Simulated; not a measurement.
# Filling a jellium sphere with rs = 3.65 bohr, 10 to 14 electrons, part 2 of 2

a radial solver, non-relativistic spin-polarised Kohn-Sham, LDA (Slater exchange, Perdew-Wang correlation), spherically averaged shells. The steps go on from the part before.

## 6. N = 14

Trying: add 1d down. Settings of this run:

```ini
kind = jellium
xc = PW
rs = 3.65  # bohr
electrons = 14
background = 14  # e
configuration = 1s2 1p6 1d(up 5, down 1)
```

From the run's result record (rounded, not every field):

```text
{
  "status": "converged",
  "energy_total [hartree]": -0.893238327,
  "energy_kinetic [hartree]": 1.073563,
  "energy_external [hartree]": -26.16729,
  "energy_hartree [hartree]": 12.83817,
  "energy_xc [hartree]": -2.005841,
  "energy_background [hartree]": 13.36816,
  "orbitals [level, occupation, hartree, mean radius in bohr]": [
    ["1s up", 1, -0.208166, 5.5424],
    ["1p up", 3, -0.16602, 6.66435],
    ["1d up", 5, -0.114515, 7.55727],
    ["1s down", 1, -0.196209, 5.33802],
    ["1p down", 3, -0.150897, 6.63207],
    ["1d down", 1, -0.0989788, 7.64346]
  ],
  "r2_mean [bohr^2]": 51.66629,
  "mag [bohr magneton]": 4,
  "err": 1.1e-10,
  "spill_out [electrons]": 2.39471
}
```

Trying: add 2s up. Changed: configuration = 1s2 1p6 1d(up 5, down 0) 2s(up 1, down 0).

Result:

```text
{
  "status": "converged",
  "energy_total [hartree]": -0.890740154,
  "energy_kinetic [hartree]": 1.070837,
  "energy_external [hartree]": -26.13253,
  "energy_hartree [hartree]": 12.80725,
  "energy_xc [hartree]": -2.00446,
  "energy_background [hartree]": 13.36816,
  "orbitals [level, occupation, hartree, mean radius in bohr]": [
    ["1s up", 1, -0.211619, 5.63823],
    ["1p up", 3, -0.1709, 6.71134],
    ["1d up", 5, -0.120097, 7.56517],
    ["2s up", 1, -0.0972709, 6.69972],
    ["1s down", 1, -0.189344, 5.64407],
    ["1p down", 3, -0.148681, 6.73203]
  ],
  "r2_mean [bohr^2]": 52.06111,
  "mag [bohr magneton]": 6,
  "err": 7.5e-10,
  "spill_out [electrons]": 2.531003
}
```

Trying: add 2s down. Changed: configuration = 1s2 1p6 1d(up 5, down 0) 2s(up 0, down 1).

Result:

```text
{
  "status": "converged",
  "energy_total [hartree]": -0.880749786,
  "energy_kinetic [hartree]": 1.071386,
  "energy_external [hartree]": -26.12334,
  "energy_hartree [hartree]": 12.79796,
  "energy_xc [hartree]": -1.994917,
  "energy_background [hartree]": 13.36816,
  "orbitals [level, occupation, hartree, mean radius in bohr]": [
    ["1s up", 1, -0.207235, 5.83282],
    ["1p up", 3, -0.169271, 6.74542],
    ["1d up", 5, -0.118971, 7.55617],
    ["1s down", 1, -0.196864, 5.39188],
    ["1p down", 3, -0.152444, 6.68046],
    ["2s down", 1, -0.0882221, 6.9355]
  ],
  "r2_mean [bohr^2]": 52.16381,
  "mag [bohr magneton]": 4,
  "err": 4.4e-10,
  "spill_out [electrons]": 2.532869
}
```

Trying: move 1d down to 2s up: the same state as a run above.

Trying: move 1d down to 2s down: the same state as a run above.

Trying: move 1d up to 1d down. Changed: configuration = 1s2 1p6 1d(up 4, down 2).

Result:

```text
{
  "status": "converged",
  "energy_total [hartree]": -0.881648495,
  "energy_kinetic [hartree]": 1.070658,
  "energy_external [hartree]": -26.15709,
  "energy_hartree [hartree]": 12.82863,
  "energy_xc [hartree]": -1.992009,
  "energy_background [hartree]": 13.36816,
  "orbitals [level, occupation, hartree, mean radius in bohr]": [
    ["1s up", 1, -0.206209, 5.49342],
    ["1p up", 3, -0.16332, 6.65329],
    ["1d up", 4, -0.111657, 7.57051],
    ["1s down", 1, -0.200251, 5.39384],
    ["1p down", 3, -0.155821, 6.63876],
    ["1d down", 2, -0.103975, 7.61393]
  ],
  "r2_mean [bohr^2]": 51.76475,
  "mag [bohr magneton]": 2,
  "err": 8.8e-11,
  "spill_out [electrons]": 2.410761
}
```

The cation, at the same background. Changed: electrons = 13, configuration = 1s2 1p6 1d(up 5, down 0).

Result:

```text
{
  "status": "converged",
  "energy_total [hartree]": -0.746703308,
  "energy_kinetic [hartree]": 1.033958,
  "energy_external [hartree]": -24.69475,
  "energy_hartree [hartree]": 11.438,
  "energy_xc [hartree]": -1.89207,
  "energy_background [hartree]": 13.36816,
  "orbitals [level, occupation, hartree, mean radius in bohr]": [
    ["1s up", 1, -0.312682, 5.50399],
    ["1p up", 3, -0.269951, 6.53156],
    ["1d up", 5, -0.216301, 7.33059],
    ["1s down", 1, -0.296301, 5.2417],
    ["1p down", 3, -0.249285, 6.47867]
  ],
  "r2_mean [bohr^2]": 48.21577,
  "mag [bohr magneton]": 5,
  "err": 8.6e-10,
  "spill_out [electrons]": 1.773218
}
```

The anion, at the same background. Changed: electrons = 15, configuration = 1s2 1p6 1d(up 5, down 2).

Result:

```text
{
  "status": "converged",
  "energy_total [hartree]": -0.946437085,
  "energy_kinetic [hartree]": 1.099006,
  "energy_external [hartree]": -27.54515,
  "energy_hartree [hartree]": 14.24367,
  "energy_xc [hartree]": -2.112121,
  "energy_background [hartree]": 13.36816,
  "orbitals [level, occupation, hartree, mean radius in bohr]": [
    ["1s up", 1, -0.110384, 5.56111],
    ["1p up", 3, -0.0685481, 6.79216],
    ["1d up", 5, -0.01905, 7.83052],
    ["1s down", 1, -0.102178, 5.41133],
    ["1p down", 3, -0.0581233, 6.77699],
    ["1d down", 2, -0.00851743, 7.9333]
  ],
  "r2_mean [bohr^2]": 55.71186,
  "mag [bohr magneton]": 3,
  "err": 3.9e-10,
  "spill_out [electrons]": 3.147485
}
```

| candidate | configuration | above the lowest (eV) |
| --- | --- | --- |
| add 1d down | 1s2 1p6 1d(up 5, down 1) | lowest |
| add 2s up | 1s2 1p6 1d(up 5, down 0) 2s(up 1, down 0) | 0.0680 |
| add 2s down | 1s2 1p6 1d(up 5, down 0) 2s(up 0, down 1) | 0.340 |
| move 1d down to 2s up | 1s2 1p6 1d(up 5, down 0) 2s(up 1, down 0) | 0.0680 |
| move 1d down to 2s down | 1s2 1p6 1d(up 5, down 0) 2s(up 0, down 1) | 0.340 |
| move 1d up to 1d down | 1s2 1p6 1d(up 4, down 2) | 0.315 |

The series goes on from 1s2 1p6 1d(up 5, down 1).

From the same record, its empty bound levels (hartree) and its density (bohr, e/bohr³):

```text
empty: [["2s up", -0.094224], ["1f up", -0.057215], ["2p up", -0.0404], ["2s down", -0.086385], ["1f down", -0.043148], ["2p down", -0.033409]]
r: [0.2875, 1.01, 1.732, 2.455, 3.177, 3.9, 4.622, 5.345, 6.067, 6.79, 7.512, 8.235, 8.957, 9.68, 10.4, 11.12, 11.85, 12.57, 13.29, 14.01]
n: [0.002647, 0.002843, 0.003245, 0.003817, 0.004488, 0.005149, 0.005645, 0.005812, 0.00552, 0.00475, 0.003648, 0.002476, 0.001495, 0.0008245, 0.0004287, 0.0002136, 0.0001023, 4.841e-05, 2.259e-05, 1.043e-05]
```

## 7. Trends over these counts

| N | configuration | unpaired | E/N (eV) | ionisation (eV) | affinity (eV) | second difference (eV) | spill-out (e) |
| --- | --- | --- | --- | --- | --- | --- | --- |
| 10 | 1s2 1p6 1d(up 2, down 0) | 2 | -1.693 | 3.84 | - | -0.259 | 1.95 |
| 11 | 1s2 1p6 1d(up 3, down 0) | 3 | -1.691 | 4.06 | 1.34 | -0.224 | 2.08 |
| 12 | 1s2 1p6 1d(up 4, down 0) | 4 | -1.708 | 4.25 | 1.55 | -0.194 | 2.18 |
| 13 | 1s2 1p6 1d(up 5, down 0) | 5 | -1.737 | 4.40 | - | 0.364 | 2.28 |
| 14 | 1s2 1p6 1d(up 5, down 1) | 4 | -1.736 | 3.99 | 1.45 | - | 2.39 |

The second difference is E(N+1) + E(N-1) - 2E(N) of neutral clusters.

Density of N = 14:

r (bohr), 1000 × density and a bar:
```
     0.29       2.65 ##############
     1.37       3.02 ################
     2.46       3.82 ####################
     3.54       4.83 #########################
     4.62       5.65 ##############################
     5.71       5.73 ##############################
     6.79       4.75 #########################
     7.87       3.05 ################
     8.96       1.50 ########
    10.04       0.60 ###
    11.12       0.21 #
    12.21       0.07 
    13.29       0.02 
    14.38       0.01
```

## 8. Results

The summary covers parts 1 to 2.

```
                 quantity                                 value
       closed shells at N                    none in this range
largest second difference  0.364 eV at N = 13 (of N = 10 to 13)
  most unpaired electrons                           5 at N = 13
      ionisation energies                       3.84 to 4.40 eV
  configuration at N = 14              1s2 1p6 1d(up 5, down 1)
```

No closed-shell configuration falls in this range; the second difference peaks at N = 13, where a shell is half full. The largest moment in range is 5, first at N = 13: exchange favours parallel spins in open shells. The anion gave no bound, converged state at N = 10 and 13; semilocal functionals bind extra electrons too weakly, through self-interaction. The ions keep the filling of the neutral cluster, less or plus one electron, without a search of their own. Only a few candidates are tried at each count, so a lower state may have been missed.
